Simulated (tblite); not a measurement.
# C6H12F2SSi: the cost of one run

Programs: tblite 0.8.0 and PySCF 2.14.0, with density-fitted response routines of our own. Each step states its level of theory. These are calculated values for one molecule in the gas phase, unless marked as measured. Atoms are numbered from 0 throughout.

**1. Starting geometry**

22 atoms, charge 0, multiplicity 1; geometry from: force field or distance geometry start.

Bonds of the start (Å): C0–C1 1.51, C1–C2 1.51, C1–S3 1.82, S3–C4 1.81, C4–C5 1.52, C5–Si6 1.87, Si6–C7 1.85, C7–F8 1.38, C7–F9 1.39, Si6–C4 1.84, C0–H10 1.09, C0–H11 1.12, C0–H12 1.10, C1–H13 1.12, C2–H14 1.11, C2–H15 1.12, C2–H16 1.10, C4–H17 1.12, C5–H18 1.12, C5–H19 1.09, Si6–H20 1.47, C7–H21 1.11.

**2. Geometry optimisation with GFN2-xTB**

The job: settings as JSON, then the geometry in Å.

```
{"job": {"kind": "relax", "xc": "GFN2-xTB", "basis": "xTB"}, "charge": 0, "multiplicity": 1}
C      2.589900     0.351700     1.058400
C      2.144100    -0.742000     0.111800
C      1.951900    -0.090900    -1.234200
S      0.621300    -1.553300     0.695600
C     -0.735800    -0.739800    -0.174500
C     -0.793600     0.750300     0.137800
Si    -2.266300    -0.240100     0.720900
C     -3.767400     0.028600    -0.334800
F     -4.049900     1.378700    -0.277900
F     -3.368900    -0.213900    -1.643900
H      3.187300    -0.000100     1.901200
H      1.709400     0.913700     1.462300
H      3.211600     1.045600     0.475400
H      2.933700    -1.530200    -0.018600
H      0.939500    -0.279100    -1.652400
H      2.088900     1.021100    -1.167700
H      2.680100    -0.451200    -1.980900
H     -0.919000    -1.054800    -1.237100
H     -0.178200     1.128600     0.992500
H     -0.942300     1.368500    -0.748900
H     -2.413100    -0.475700     2.161400
H     -4.633700    -0.596300    -0.048600
```

Run with:

```sh
> OMP_NUM_THREADS=1 python probes_run.py task.json out
```

This one command runs all jobs of the session in turn.

**Question.** How long does this first job take on 1 thread of Arm Neoverse N1, shared host, and how much memory does it need?

About 4.4 s, with a peak of 0.18 GiB.
